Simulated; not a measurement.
# HgPd: one candidate structure, part 2 of 4

Aim: relax HgPd from this start, CoSn type (P6/mmm, No. 191), and see where it ends.

DFT PBE, scalar-relativistic, plane waves, PAW.

## 3. Rough relaxation on the coarse mesh

input.yaml reads:

```yaml
crystal:
  lattice:
    - [5.410013194, 0.0, 0.0]
    - [-2.705006597, 4.6852088608, 0.0]
    - [0.0, 0.0, 4.3648970088]
  atoms:
    - { symbol: Hg, position: [0.5, 0.0, 0.0] }
    - { symbol: Hg, position: [0.5, 0.5, 0.0] }
    - { symbol: Hg, position: [0.0, 0.5, 0.0] }
    - { symbol: Pd, position: [0.0, 0.0, 0.0] }
    - { symbol: Pd, position: [0.3333333333, 0.6666666667, 0.5] }
    - { symbol: Pd, position: [0.6666666667, 0.3333333333, 0.5] }
basis:
  ecutwfc: 420
kpoints:
  mp_grid: { grid: [6, 6, 4] }
hamiltonian:
  xc: pbe
scf:
  occupations: { method: gaussian, width: 0.1 }
  lower_state_search: "off"
output:
  forces: true
  stress: true
  eigenvalues: true
relax:
  adjacent_minimum: "off"
  f_tol: 0.04
  max_steps: 70
  cell: { stress_tol: 0.4 }
```

The run is started by

```console
dft run input.yaml --threads 1 --pin off --max-ram 2560MiB --backend cpu --events-out ev --progress --plain --runs-dir out
```

Log:

```text
Warning: RAYON_NUM_THREADS=1 ignored (pool sized by the plan → 1); use --threads N
Engine: dft, aarch64-unknown-linux-gnu
Pseudopotentials: kind: paw
Pseudopotential: Hg, paw, valence charge 20, recommended cutoff 420 eV (normal), Hg.paw
Pseudopotential: Pd, paw, valence charge 18, recommended cutoff 420 eV (normal), Pd.paw
Functional definition: PBE
  parameter kappa = 0.804
  parameter beta = 0.06672455060314922
  exchange = pbe_x(kappa = kappa, mu = beta*pi^2/3)
  correlation = pbe_c(beta = beta)
Crystal: 6 atoms, lattice volume = 110.637 Å³
Basis set: ecut = 420 eV, 2145 PW (Γ), exchange–correlation on 80×80×60 points (8 copies of the dense FFT grid, shifted against one another)
Bands: 69, of which v1, the nominal top of the filled ones, is band 57 counted from 1 (56 counted from 0)
Symmetry: 24 space group operations
Space group: P6/mmm (ITA 191), of the structure as read, at distance tolerance 4.8e-5 Å
k-points: 21 of 144
Non-local potential: Hg, projectors of the file, l = 0: 3, l = 1: 2, l = 2: 2, l = 3: 1
Non-local potential: Pd, projectors of the file, l = 0: 2, l = 1: 2, l = 2: 2, l = 3: 1
PAW form: soft (Blöchl's): semilocal exchange-correlation on the pseudo side does not see the compensation charge
PAW one-centre angular grid: Hg, 590 points (default); XC on 64 Gauss nodes
PAW one-centre angular grid: Pd, 590 points (default); XC on 64 Gauss nodes
Initial density: superposition of atomic densities (neutral atoms: chi_scale 0, normalization atom), corrected by the library's trained network
Initial wavefunctions: pseudopotential atomic-orbital guess
Functional: x = pbe(κ = 0.804, μ = 0.2195149727645171), c = pbe(β = 0.06672455060314922)
SCF iter   1: F=—  HF=-62356.456554 eV  |F-HF|=—  |Δ(HF+E_count)|=         —  Δρ=4.00e-3  dr2=1.76e-2  ethr=1.77e-3  ⟨swp⟩=6.0  Hψ=5572  notcnv=0  defer=14
preconditioner: auto → LDOS  [insulator: Δε(μ)=0.163 eV  Ē_g=11.283 eV  σ=0.100 eV  W_gap=0.67  n_scr=44 (ndim 8)  ℏωp=28.7 eV  f_vac=0.068  D(μ)=1.28/eV (n_scr^D=8)  ε∞_Penn≈7.5  β→1.0]
SCF iter   2: F=—  HF=-62356.457433 eV  |F-HF|=—  |Δ(HF+E_count)|=   8.80e-4  Δρ=3.29e-3  dr2=1.58e-2  ethr=1.55e-5  ⟨swp⟩=2.0  Hψ=2509  notcnv=0  defer=33
SCF iter   3: F=—  HF=-62356.454110 eV  |F-HF|=—  |Δ(HF+E_count)|=   3.32e-3  Δρ=8.71e-4  dr2=9.03e-4  ethr=1.39e-5  ⟨swp⟩=2.1  Hψ=2010  notcnv=0  defer=33
SCF iter   4: F=—  HF=-62356.453956 eV  |F-HF|=—  |Δ(HF+E_count)|=   1.54e-4  Δρ=1.83e-4  dr2=2.87e-5  ethr=7.92e-7  ⟨swp⟩=2.0  Hψ=1701  notcnv=0  defer=33
SCF iter   5: F=—  HF=-62356.453968 eV  |F-HF|=—  |Δ(HF+E_count)|=   1.25e-5  Δρ=4.61e-5  dr2=1.57e-6  ethr=2.52e-8  ⟨swp⟩=2.0  Hψ=2268  notcnv=0  defer=33
SCF iter   6: F=—  HF=-62356.453970 eV  |F-HF|=—  |Δ(HF+E_count)|=   1.15e-6  Δρ=1.15e-5  dr2=1.11e-7  ethr=1.37e-9  ⟨swp⟩=2.0  Hψ=2021  notcnv=0  defer=33
SCF iter   7: F=-62356.453970 eV  HF=-62356.453970 eV  |F-HF|=1.26e-8  |Δ(HF+E_count)|=   1.68e-7  Δρ=4.44e-6  dr2=2.16e-8  ethr=8.77e-11  ⟨swp⟩=10.1  Hψ=6639  notcnv=0
SCF 1 converged in 7 iterations: F = -62356.453970 eV  dr2 = 2.16e-8
relax step   1: F+E_penalty+E_count = -62356.45396971 eV  Δ(F+E_penalty+E_count) = +0.000e0 eV  max|allowed force component| = 1.927e-18 eV/Å  Δτ_max = 0.0000 Å  P = +23.076 GPa  Ω = 110.637 Å³  (7 SCF iters, dr2 threshold 1.00e-7 eV, accepted)
Crystal: 6 atoms, lattice volume = 124.833 Å³
Basis set: ecut = 420 eV, 2427 PW (Γ), exchange–correlation on 80×80×60 points (8 copies of the dense FFT grid, shifted against one another)
Initial density: handed on by an earlier stage of this run
Initial wavefunctions: those handed on with the density
iter 1 solved again at ethr=1.59e-4 eV; its pass at ethr=3.10e-3 eV (dr2=1.81e-1 eV) is discarded
SCF iter   1: F=—  HF=-62357.711100 eV  |F-HF|=—  |Δ(HF+E_count)|=         —  Δρ=9.93e-3  dr2=1.83e-1  ethr=1.59e-4  ⟨swp⟩=1.8  Hψ=6649  notcnv=0
preconditioner: auto → Resta (q_TF=auto, 2.687 Å⁻¹)  ε∞=7.8  [insulator: Δε(μ)=0.211 eV  Ē_g=10.365 eV  σ=0.100 eV  W_gap=0.69  n_scr=44 (ndim 8)  ℏωp=27.0 eV  f_vac=0.081  D(μ)=0.94/eV (n_scr^D=0)  ε∞_Penn≈7.8]
SCF iter   2: F=—  HF=-62357.676610 eV  |F-HF|=—  |Δ(HF+E_count)|=   3.45e-2  Δρ=4.84e-3  dr2=2.03e-2  ethr=1.59e-4  ⟨swp⟩=2.0  Hψ=1921  notcnv=0
SCF iter   3: F=—  HF=-62357.673829 eV  |F-HF|=—  |Δ(HF+E_count)|=   2.78e-3  Δρ=2.30e-3  dr2=7.62e-3  ethr=1.78e-5  ⟨swp⟩=2.6  Hψ=2239  notcnv=0
SCF iter   4: F=—  HF=-62357.672610 eV  |F-HF|=—  |Δ(HF+E_count)|=   1.22e-3  Δρ=5.29e-4  dr2=7.19e-4  ethr=6.68e-6  ⟨swp⟩=2.2  Hψ=1945  notcnv=0
SCF iter   5: F=—  HF=-62357.672709 eV  |F-HF|=—  |Δ(HF+E_count)|=   9.88e-5  Δρ=6.31e-4  dr2=7.65e-4  ethr=6.30e-7  ⟨swp⟩=2.0  Hψ=2181  notcnv=0
SCF iter   6: F=—  HF=-62357.672659 eV  |F-HF|=—  |Δ(HF+E_count)|=   5.06e-5  Δρ=1.97e-4  dr2=8.55e-5  ethr=6.30e-7  ⟨swp⟩=2.0  Hψ=1729  notcnv=0
SCF iter   7: F=—  HF=-62357.672607 eV  |F-HF|=—  |Δ(HF+E_count)|=   5.16e-5  Δρ=5.29e-5  dr2=5.22e-6  ethr=7.50e-8  ⟨swp⟩=2.0  Hψ=1662  notcnv=0
SCF iter   8: F=-62357.672612 eV  HF=-62357.672611 eV  |F-HF|=2.94e-7  |Δ(HF+E_count)|=   4.25e-6  Δρ=1.52e-5  dr2=3.76e-7  ethr=5.26e-10  ⟨swp⟩=6.4  Hψ=6323  notcnv=0
SCF 2 converged in 8 iterations: F = -62357.672612 eV  dr2 = 3.76e-7
relax step   2: F+E_penalty+E_count = -62357.67261154 eV  Δ(F+E_penalty+E_count) = -1.219e0 eV  max|allowed force component| = 1.735e-18 eV/Å  Δτ_max = 0.0000 Å  P = +4.809 GPa  Ω = 124.833 Å³  energy of the carried Pulay correction = -6.009e-3 eV  (8 SCF iters, dr2 threshold 6.00e-7 eV, accepted)
Crystal: 6 atoms, lattice volume = 129.168 Å³
Basis set: ecut = 420 eV, 2547 PW (Γ), exchange–correlation on 80×80×60 points (8 copies of the dense FFT grid, shifted against one another)
iter 1 solved again at ethr=1.76e-5 eV; its pass at ethr=3.10e-3 eV (dr2=2.00e-2 eV) is discarded
SCF iter   1: F=—  HF=-62357.806120 eV  |F-HF|=—  |Δ(HF+E_count)|=         —  Δρ=3.28e-3  dr2=1.96e-2  ethr=1.76e-5  ⟨swp⟩=2.1  Hψ=6676  notcnv=0
preconditioner: auto → Resta (q_TF=auto, 2.672 Å⁻¹)  ε∞=7.9  [insulator: Δε(μ)=0.245 eV  Ē_g=10.071 eV  σ=0.100 eV  W_gap=0.53  n_scr=44 (ndim 8)  ℏωp=26.5 eV  f_vac=0.092  D(μ)=0.73/eV (n_scr^D=0)  ε∞_Penn≈7.9]
SCF iter   2: F=—  HF=-62357.802548 eV  |F-HF|=—  |Δ(HF+E_count)|=   3.57e-3  Δρ=1.57e-3  dr2=2.62e-3  ethr=1.72e-5  ⟨swp⟩=2.0  Hψ=1761  notcnv=0
SCF iter   3: F=—  HF=-62357.802189 eV  |F-HF|=—  |Δ(HF+E_count)|=   3.59e-4  Δρ=7.77e-4  dr2=8.89e-4  ethr=2.29e-6  ⟨swp⟩=2.0  Hψ=1676  notcnv=0
SCF iter   4: F=—  HF=-62357.802063 eV  |F-HF|=—  |Δ(HF+E_count)|=   1.27e-4  Δρ=4.20e-4  dr2=4.11e-4  ethr=7.80e-7  ⟨swp⟩=2.3  Hψ=2038  notcnv=0
SCF iter   5: F=—  HF=-62357.801966 eV  |F-HF|=—  |Δ(HF+E_count)|=   9.71e-5  Δρ=1.50e-4  dr2=4.15e-5  ethr=3.61e-7  ⟨swp⟩=2.0  Hψ=1664  notcnv=0
SCF iter   6: F=—  HF=-62357.801968 eV  |F-HF|=—  |Δ(HF+E_count)|=   2.75e-6  Δρ=4.72e-5  dr2=6.15e-6  ethr=3.64e-8  ⟨swp⟩=2.0  Hψ=1729  notcnv=0
SCF iter   7: F=-62357.801971 eV  HF=-62357.801971 eV  |F-HF|=3.40e-7  |Δ(HF+E_count)|=   2.34e-6  Δρ=1.49e-5  dr2=4.95e-7  ethr=5.26e-10  ⟨swp⟩=3.8  Hψ=5746  notcnv=0
SCF 3 converged in 7 iterations: F = -62357.801971 eV  dr2 = 4.95e-7
relax step   3: F+E_penalty+E_count = -62357.80197110 eV  Δ(F+E_penalty+E_count) = -1.294e-1 eV  max|allowed force component| = 6.746e-18 eV/Å  Δτ_max = 0.0000 Å  P = +1.368 GPa  Ω = 129.168 Å³  energy of the carried Pulay correction = -7.687e-3 eV  (7 SCF iters, dr2 threshold 6.00e-7 eV, accepted)
Crystal: 6 atoms, lattice volume = 132.051 Å³
iter 1 solved again at ethr=1.13e-5 eV; its pass at ethr=3.10e-3 eV (dr2=1.29e-2 eV) is discarded
SCF iter   1: F=—  HF=-62357.841216 eV  |F-HF|=—  |Δ(HF+E_count)|=         —  Δρ=2.76e-3  dr2=1.19e-2  ethr=1.13e-5  ⟨swp⟩=2.2  Hψ=6797  notcnv=0
preconditioner: auto → Resta (q_TF=auto, 2.662 Å⁻¹)  ε∞=8.0  [insulator: Δε(μ)=0.174 eV  Ē_g=9.914 eV  σ=0.100 eV  W_gap=0.66  n_scr=44 (ndim 8)  ℏωp=26.3 eV  f_vac=0.093  D(μ)=0.41/eV (n_scr^D=0)  ε∞_Penn≈8.0]
SCF iter   2: F=—  HF=-62357.839253 eV  |F-HF|=—  |Δ(HF+E_count)|=   1.96e-3  Δρ=1.43e-3  dr2=2.98e-3  ethr=1.04e-5  ⟨swp⟩=2.0  Hψ=1734  notcnv=0
SCF iter   3: F=—  HF=-62357.838915 eV  |F-HF|=—  |Δ(HF+E_count)|=   3.38e-4  Δρ=8.52e-4  dr2=1.03e-3  ethr=2.62e-6  ⟨swp⟩=2.0  Hψ=1838  notcnv=0
SCF iter   4: F=—  HF=-62357.838791 eV  |F-HF|=—  |Δ(HF+E_count)|=   1.24e-4  Δρ=3.88e-4  dr2=3.85e-4  ethr=9.03e-7  ⟨swp⟩=2.0  Hψ=1749  notcnv=0
SCF iter   5: F=—  HF=-62357.838735 eV  |F-HF|=—  |Δ(HF+E_count)|=   5.63e-5  Δρ=1.34e-4  dr2=2.85e-5  ethr=3.38e-7  ⟨swp⟩=2.0  Hψ=1663  notcnv=0
SCF iter   6: F=—  HF=-62357.838736 eV  |F-HF|=—  |Δ(HF+E_count)|=   1.22e-6  Δρ=3.82e-5  dr2=3.25e-6  ethr=2.50e-8  ⟨swp⟩=2.0  Hψ=2077  notcnv=0
SCF iter   7: F=-62357.838738 eV  HF=-62357.838737 eV  |F-HF|=2.07e-7  |Δ(HF+E_count)|=   1.27e-6  Δρ=1.24e-5  dr2=4.27e-7  ethr=5.26e-10  ⟨swp⟩=3.6  Hψ=5280  notcnv=0
the search or the solves at the SCF's close seem to have found levels that the self-consistency loop had missed (the run counts 2). By its estimate they hold under 1e-12 electrons; where the run keeps them, the occupations were computed again with them
SCF 4 converged in 7 iterations: F = -62357.838738 eV  dr2 = 4.27e-7
relax step   4: F+E_penalty+E_count = -62357.83873756 eV  Δ(F+E_penalty+E_count) = -3.677e-2 eV  max|allowed force component| = 8.674e-19 eV/Å  Δτ_max = 0.0000 Å  P = -0.430 GPa  Ω = 132.051 Å³  energy of the carried Pulay correction = -8.748e-3 eV  (7 SCF iters, dr2 threshold 6.00e-7 eV, accepted)
Crystal: 6 atoms, lattice volume = 131.305 Å³
iter 1 solved again at ethr=3.55e-7 eV; its pass at ethr=3.10e-3 eV (dr2=4.05e-4 eV) is discarded
SCF iter   1: F=—  HF=-62357.840009 eV  |F-HF|=—  |Δ(HF+E_count)|=         —  Δρ=5.27e-4  dr2=5.44e-4  ethr=3.55e-7  ⟨swp⟩=2.0  Hψ=5622  notcnv=0
preconditioner: auto → Resta (q_TF=auto, 2.665 Å⁻¹)  ε∞=8.0  [insulator: Δε(μ)=0.167 eV  Ē_g=9.933 eV  σ=0.100 eV  W_gap=0.65  n_scr=44 (ndim 8)  ℏωp=26.3 eV  f_vac=0.093  D(μ)=0.42/eV (n_scr^D=0)  ε∞_Penn≈8.0]
SCF iter   2: F=—  HF=-62357.839909 eV  |F-HF|=—  |Δ(HF+E_count)|=   9.96e-5  Δρ=2.44e-4  dr2=4.63e-5  ethr=3.55e-7  ⟨swp⟩=2.0  Hψ=1775  notcnv=0
SCF iter   3: F=—  HF=-62357.839896 eV  |F-HF|=—  |Δ(HF+E_count)|=   1.33e-5  Δρ=1.10e-4  dr2=1.48e-5  ethr=4.06e-8  ⟨swp⟩=2.0  Hψ=2114  notcnv=0
SCF iter   4: F=—  HF=-62357.839894 eV  |F-HF|=—  |Δ(HF+E_count)|=   1.18e-6  Δρ=6.79e-5  dr2=8.66e-6  ethr=1.30e-8  ⟨swp⟩=2.0  Hψ=1581  notcnv=0
SCF iter   5: F=—  HF=-62357.839893 eV  |F-HF|=—  |Δ(HF+E_count)|=   1.19e-6  Δρ=1.62e-5  dr2=6.38e-7  ethr=7.60e-9  ⟨swp⟩=1.5  Hψ=1586  notcnv=0
SCF iter   6: F=-62357.839893 eV  HF=-62357.839893 eV  |F-HF|=1.91e-8  |Δ(HF+E_count)|=   3.83e-8  Δρ=6.05e-6  dr2=1.15e-7  ethr=4.70e-10  ⟨swp⟩=4.0  Hψ=4113  notcnv=0
SCF 5 converged in 6 iterations: F = -62357.839893 eV  dr2 = 1.15e-7
relax step   5: F+E_penalty+E_count = -62357.83989334 eV  Δ(F+E_penalty+E_count) = -1.156e-3 eV  max|allowed force component| = 1.388e-17 eV/Å  Δτ_max = 0.0000 Å  P = +0.058 GPa  Ω = 131.305 Å³  energy of the carried Pulay correction = -8.467e-3 eV  (6 SCF iters, dr2 threshold 5.36e-7 eV, accepted)
Initial wavefunctions: pseudopotential atomic-orbital guess (no wavefunctions were taken with the density)
iter 1 solved again at ethr=1.52e-7 eV; its pass at ethr=3.10e-3 eV (dr2=1.73e-4 eV) is discarded
SCF iter   1: F=—  HF=-62357.846853 eV  |F-HF|=—  |Δ(HF+E_count)|=         —  Δρ=8.61e-4  dr2=5.28e-5  ethr=1.52e-7  ⟨swp⟩=3.1  Hψ=8846  notcnv=0
preconditioner: auto → Resta (q_TF=auto, 2.665 Å⁻¹)  ε∞=8.0  [insulator: Δε(μ)=0.167 eV  Ē_g=9.936 eV  σ=0.100 eV  W_gap=0.65  n_scr=44 (ndim 8)  ℏωp=26.3 eV  f_vac=0.093  D(μ)=0.42/eV (n_scr^D=0)  ε∞_Penn≈8.0]
SCF iter   2: F=—  HF=-62357.852138 eV  |F-HF|=—  |Δ(HF+E_count)|=   5.29e-3  Δρ=4.38e-4  dr2=2.21e-5  ethr=4.63e-8  ⟨swp⟩=2.1  Hψ=2207  notcnv=0
SCF iter   3: F=—  HF=-62357.853566 eV  |F-HF|=—  |Δ(HF+E_count)|=   1.43e-3  Δρ=1.93e-4  dr2=3.00e-6  ethr=1.93e-8  ⟨swp⟩=2.0  Hψ=1759  notcnv=0
SCF iter   4: F=—  HF=-62357.853892 eV  |F-HF|=—  |Δ(HF+E_count)|=   3.27e-4  Δρ=4.56e-5  dr2=1.22e-6  ethr=2.63e-9  ⟨swp⟩=2.0  Hψ=2011  notcnv=0
SCF iter   5: F=—  HF=-62357.853905 eV  |F-HF|=—  |Δ(HF+E_count)|=   1.22e-5  Δρ=1.28e-5  dr2=2.87e-7  ethr=1.07e-9  ⟨swp⟩=2.0  Hψ=1759  notcnv=0
SCF iter   6: F=—  HF=-62357.853905 eV  |F-HF|=—  |Δ(HF+E_count)|=   1.41e-7  Δρ=4.68e-6  dr2=5.10e-8  ethr=2.52e-10  ⟨swp⟩=1.1  Hψ=1451  notcnv=0
SCF iter   7: F=—  HF=-62357.853905 eV  |F-HF|=—  |Δ(HF+E_count)|=   3.11e-8  Δρ=1.70e-6  dr2=9.03e-9  ethr=4.48e-11  ⟨swp⟩=2.0  Hψ=1631  notcnv=0
SCF iter   8: F=-62357.853905 eV  HF=-62357.853905 eV  |F-HF|=3.64e-11  |Δ(HF+E_count)|=   3.67e-9  Δρ=3.40e-7  dr2=2.77e-10  ethr=3.37e-12  ⟨swp⟩=4.2  Hψ=4366  notcnv=0
SCF 6 converged in 8 iterations: F = -62357.853905 eV  dr2 = 2.77e-10
relax step   6: F+E_penalty+E_count = -62357.85390478 eV  Δ(F+E_penalty+E_count) = -1.401e-2 eV  max|allowed force component| = 1.156e-17 eV/Å  Δτ_max = 0.0000 Å  P = +0.287 GPa  Ω = 131.305 Å³  stress off target by 3.79e-1 GPa  SCF on the basis re-selected at this cell (its energy is not comparable with the rows above)  (8 SCF iters)
basis re-selected at this cell: Δ(F+E_penalty+E_count) = -1.401e-2 eV, ΔP = +0.229 GPa vs the last step (what re-selecting the basis moved, of the pressure what is left beyond the Pulay correction that the steps carried, after the strain that the cell walked since its last selection, with what the two solves' SCF thresholds leave and, on support functions, any second-order correction that the steps lacked; it is no measure of the basis error at this ecutwfc). This SCF's stress stands 3.79e-1 GPa from its target on what of the cell is left free (relax.cell.stress_tol is 4.00e-1 GPa) and its largest allowed force component is 1.16e-17 eV/Å (relax.f_tol is 4.00e-2 eV/Å): within both
SCF converged after 8 iterations
Free energy (F): -62357.853905 eV
Harris-Foulkes:  -62357.853905 eV  (|F-HF|=3.64e-11)
Internal energy: -62357.851814 eV  (E = F + TS)
E sigma→0 (E₀):  -62357.852859 eV
Entropy (-TS):   -0.002091 eV (-0.349 meV/atom)
Fermi energy:    14.000527 eV
--- Per-component energies (eV) ---
  E_band       = -1922.870048
  E_kinetic    = 3356.354996
  E_local      = -15791.784355  (includes V_loc(G=0)·N_el)
  E_nonlocal   = 872.343284
  E_hartree    = 6687.588299
  E_xc         = -1165.689565
  E_vxc        = -1419.539164  (∫ρ·V_xc dr)
  E_paw        = -41086.558634  (= ΣΔE_a)
  E_vpaw       = -2315.426203  (= ΣTr[D̂ρ^β])
  E_aug_tail   = 0.003387  (compensation charges beyond the density's cutoff)
  E_ewald      = -15230.109225
  E_smearing   = -0.002091  (= −TS)
  E_closure    = -0.000000  (closes the sum)
  Σ components = -62357.853905   (vs F -62357.853905, Δ=0.00e0)
--- Forces (eV/Å), atoms counted from 1 ---
  atom   1  Hg    -0.00000000     0.00000000     0.00000000
  atom   2  Hg     0.00000000     0.00000000     0.00000000
  atom   3  Hg     0.00000000     0.00000000     0.00000000
  atom   4  Pd    -0.00000000    -0.00000000     0.00000000
  atom   5  Pd     0.00000000     0.00000000     0.00000000
  atom   6  Pd     0.00000000    -0.00000000     0.00000000
  max |Σ_I F_I| component: 1.16e-18 eV/Å
--- Stress (GPa, compression-positive) ---
        0.378662       0.000000       0.000000
        0.000000       0.378662       0.000000
        0.000000       0.000000       0.103135
  P = ⅓ Tr σ = 0.2868 GPa (2.868 kbar)
--- Band table (eV; the first three rows and the last of 21) ---
  k-point 0: bands = ["-101.0221", "-101.0194", "-101.0194", "-69.6941", "-69.6930", "-69.2104", "-49.5535", "-49.4929", "-49.4929", "-49.4475", "-49.4407", "-49.4407", "-49.4395", "-49.4395", "-49.4230", "-35.6342", "-35.6341", "-35.3828", "-35.3828", "-35.3696", "-35.3696", "-35.0820", "-35.0820", "-34.8080", "4.4926", "5.8595", "5.8595", "6.1303", "6.2106", "6.5307", "6.5307", "6.5802", "7.0913", "7.0913", "7.4612", "7.4612", "7.4812", "7.4812", "7.6087", "8.5016", "10.1468", "11.3217", "11.3217", "11.3854", "11.3854", "11.8250", "11.8396", "11.8396", "12.5879", "12.5879", "12.7073", "12.7073", "12.7409", "12.8508", "12.8508", "14.4809", "14.6038", "14.6038", "14.7706", "14.7706", "15.1861", "17.1497", "19.6720", "22.8207", "22.9093", "22.9844", "22.9844", "23.3469", "23.3469"]
  k-point 1: bands = ["-101.0221", "-101.0194", "-101.0194", "-69.6941", "-69.6929", "-69.2104", "-49.5537", "-49.4929", "-49.4929", "-49.4472", "-49.4407", "-49.4407", "-49.4397", "-49.4397", "-49.4230", "-35.6356", "-35.6335", "-35.3824", "-35.3824", "-35.3698", "-35.3698", "-35.0820", "-35.0820", "-34.8082", "4.7064", "5.8464", "5.8464", "5.8515", "6.2284", "6.6170", "6.6170", "7.0128", "7.0669", "7.0669", "7.4489", "7.4489", "7.5210", "7.5210", "7.5944", "8.5020", "11.0109", "11.0109", "11.0444", "11.5906", "11.7749", "11.7749", "11.8768", "11.8768", "12.2879", "12.2879", "12.4911", "12.6840", "12.6840", "12.7708", "12.7708", "13.1382", "14.1501", "15.0026", "15.0026", "15.2482", "15.2482", "17.4886", "19.3645", "19.3645", "20.5506", "20.8542", "22.0904", "22.0904", "23.0105"]
  k-point 2: bands = ["-101.0221", "-101.0194", "-101.0194", "-69.6941", "-69.6929", "-69.2104", "-49.5540", "-49.4928", "-49.4928", "-49.4469", "-49.4407", "-49.4407", "-49.4398", "-49.4398", "-49.4230", "-35.6370", "-35.6327", "-35.3819", "-35.3819", "-35.3700", "-35.3700", "-35.0820", "-35.0820", "-34.8084", "4.9210", "5.6242", "5.8275", "5.8275", "6.2452", "6.6839", "6.6839", "7.0496", "7.0496", "7.4830", "7.4830", "7.5693", "7.5693", "7.5803", "7.7979", "8.5023", "10.5402", "10.9181", "10.9181", "11.4698", "11.4698", "11.5622", "11.8289", "11.8289", "12.3198", "12.3198", "12.6980", "12.8196", "12.8196", "12.8575", "12.8575", "12.9989", "13.0886", "15.5892", "15.5892", "16.5115", "16.5115", "16.6055", "16.6055", "18.4049", "18.8651", "19.3207", "21.2157", "21.2157", "25.8955"]
  k-point 20: bands = ["-101.0207", "-101.0207", "-101.0194", "-69.6935", "-69.6935", "-69.2104", "-49.5194", "-49.5194", "-49.4820", "-49.4514", "-49.4434", "-49.4434", "-49.4398", "-49.4359", "-49.4359", "-35.6349", "-35.6349", "-35.3829", "-35.3759", "-35.3759", "-35.3690", "-35.0823", "-35.0823", "-34.8084", "6.1752", "6.1752", "6.2440", "6.2875", "6.2875", "6.8120", "6.8120", "6.8421", "7.0343", "7.1722", "7.1722", "7.2266", "7.2266", "7.3113", "7.5740", "8.6254", "8.6254", "9.3112", "11.4339", "11.4339", "11.6671", "11.9128", "11.9128", "12.0334", "12.2784", "12.2784", "12.3829", "12.3829", "12.6512", "12.6512", "12.7353", "12.7653", "13.9669", "13.9669", "14.1342", "14.9016", "17.3807", "18.8787", "18.8787", "20.0209", "21.7555", "21.7555", "23.5622", "23.5622", "24.7840"]
--- Relaxed structure (5 steps of the walk, 5 accepted, 1 SCFs on fresh bases) ---
  F+E_penalty+E_count = -62357.85390478 eV   max|allowed force component| = 1.156e-17 eV/Å   (the final SCF, on the basis selected at the relaxed cell)
  cell:  # Å, volume = 131.3046 Å³
    - [5.88846413058899, 0.0, 0.0]
    - [-2.944232065294495, 5.099559526363514, 0.0]
    - [0.0, 0.0, 4.372654295519405]
  atoms:
    - { symbol: Hg, position: [0.5, 1.0847574317416915e-35, 0.0] }
    - { symbol: Hg, position: [0.5, 0.5, 0.0] }
    - { symbol: Hg, position: [0.0, 0.5, 0.0] }
    - { symbol: Pd, position: [1.552549084970835e-35, -3.025902309595247e-35, 0.0] }
    - { symbol: Pd, position: [0.3333333333333333, 0.6666666666666667, 0.5] }
    - { symbol: Pd, position: [0.6666666666666666, 0.3333333333333333, 0.5] }
```

Wall time 70 s (1 thread of Arm Neoverse V1, shared host); peak memory 0.46 GiB.

The steps of the relaxation:

| step | E - E(step 1) (eV/cell) | largest force component (eV/Å) | pressure (GPa) | volume (Å³) |
| --- | --- | --- | --- | --- |
| 1 | 0.0000 | 0.0000 | 23.08 | 110.64 |
| 2 | -1.2186 | 0.0000 | 4.81 | 124.83 |
| 3 | -1.3480 | 0.0000 | 1.37 | 129.17 |
| 4 | -1.3848 | 0.0000 | -0.43 | 132.05 |
| 5 | -1.3859 | 0.0000 | 0.06 | 131.30 |
| 6 | -1.3999 | 0.0000 | 0.29 | 131.30 |

Step 1 is the start. Step 6 repeats the geometry before it on a plane-wave basis chosen anew for that cell, so its energy need not be comparable with the rows above.

|  | before | after | change |
| --- | --- | --- | --- |
| a (Å) | 5.410 | 5.888 | +8.8 % |
| b (Å) | 5.410 | 5.888 | +8.8 % |
| c (Å) | 4.365 | 4.373 | +0.2 % |
| volume (Å³/atom) | 18.44 | 21.88 | +18.7 % |
| shortest distance (Å) | 2.684 | 2.769 | +3.2 % |
| space group (0.01 Å) | P6/mmm | P6/mmm | same |

The run keeps the 24 symmetry operations of the start, so it could not have lowered the symmetry.

(Continued in part 3 of 4.)
